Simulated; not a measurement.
# Na: the cost of one run

Program: an electronic-structure code. Level of theory: DFT PBE, scalar-relativistic, plane waves, PAW. These are calculated values, not measurements.

## (1) The structure to begin with

It takes space group Fmmm (No. 69, orthorhombic). Conventional cell: a = 6.572 Å, b = 6.738 Å, c = 11.504 Å, α = 90.00°, β = 90.00°, γ = 90.00°. Na (site symmetry mmm) has 4 Na at 3.31 Å as nearest neighbours. Around Na (site symmetry 2/m) lie 6 Na at 3.29 to 3.37 Å.

Structure file:

```
Na
1.0
     0.00000    3.36910    5.75217
     3.28620    0.00000    5.75217
     3.28620    3.36910    0.00000
Na
3
Direct
  0.50000 0.50000 0.50000
  0.00000 0.50000 0.00000
  0.50000 0.00000 0.50000
```

Recipe of the guess: 4-, 6-connected net of one element (Fmmm, No. 69). Its size is a rough estimate.

## (2) A first look at the guess

Contents of input.yaml:

```yaml
crystal:
  lattice:
    - [0.0, 3.36909779, 5.75217088]
    - [3.286205, 0.0, 5.75217088]
    - [3.286205, 3.36909779, 0.0]
  atoms:
    - { symbol: Na, position: [0.5, 0.5, 0.5] }
    - { symbol: Na, position: [0.0, 0.5, 0.0] }
    - { symbol: Na, position: [0.5, 0.0, 0.5] }
basis:
  ecutwfc: 420
kpoints:
  mp_grid: { grid: [4, 4, 4] }
hamiltonian:
  xc: pbe
scf:
  occupations: { method: gaussian, width: 0.1 }
  lower_state_search: "off"
output:
  forces: true
  stress: true
  eigenvalues: true
```

Started as:

```console
$ dft run input.yaml --threads 1 --pin off --max-ram 2560MiB --backend cpu --events-out ev --progress --plain --runs-dir out
```

**Question.** How long does this run take on 1 thread of Arm Neoverse V1, shared host, and how much memory does it need?

About 2 s, with a peak of 0.33 GiB.
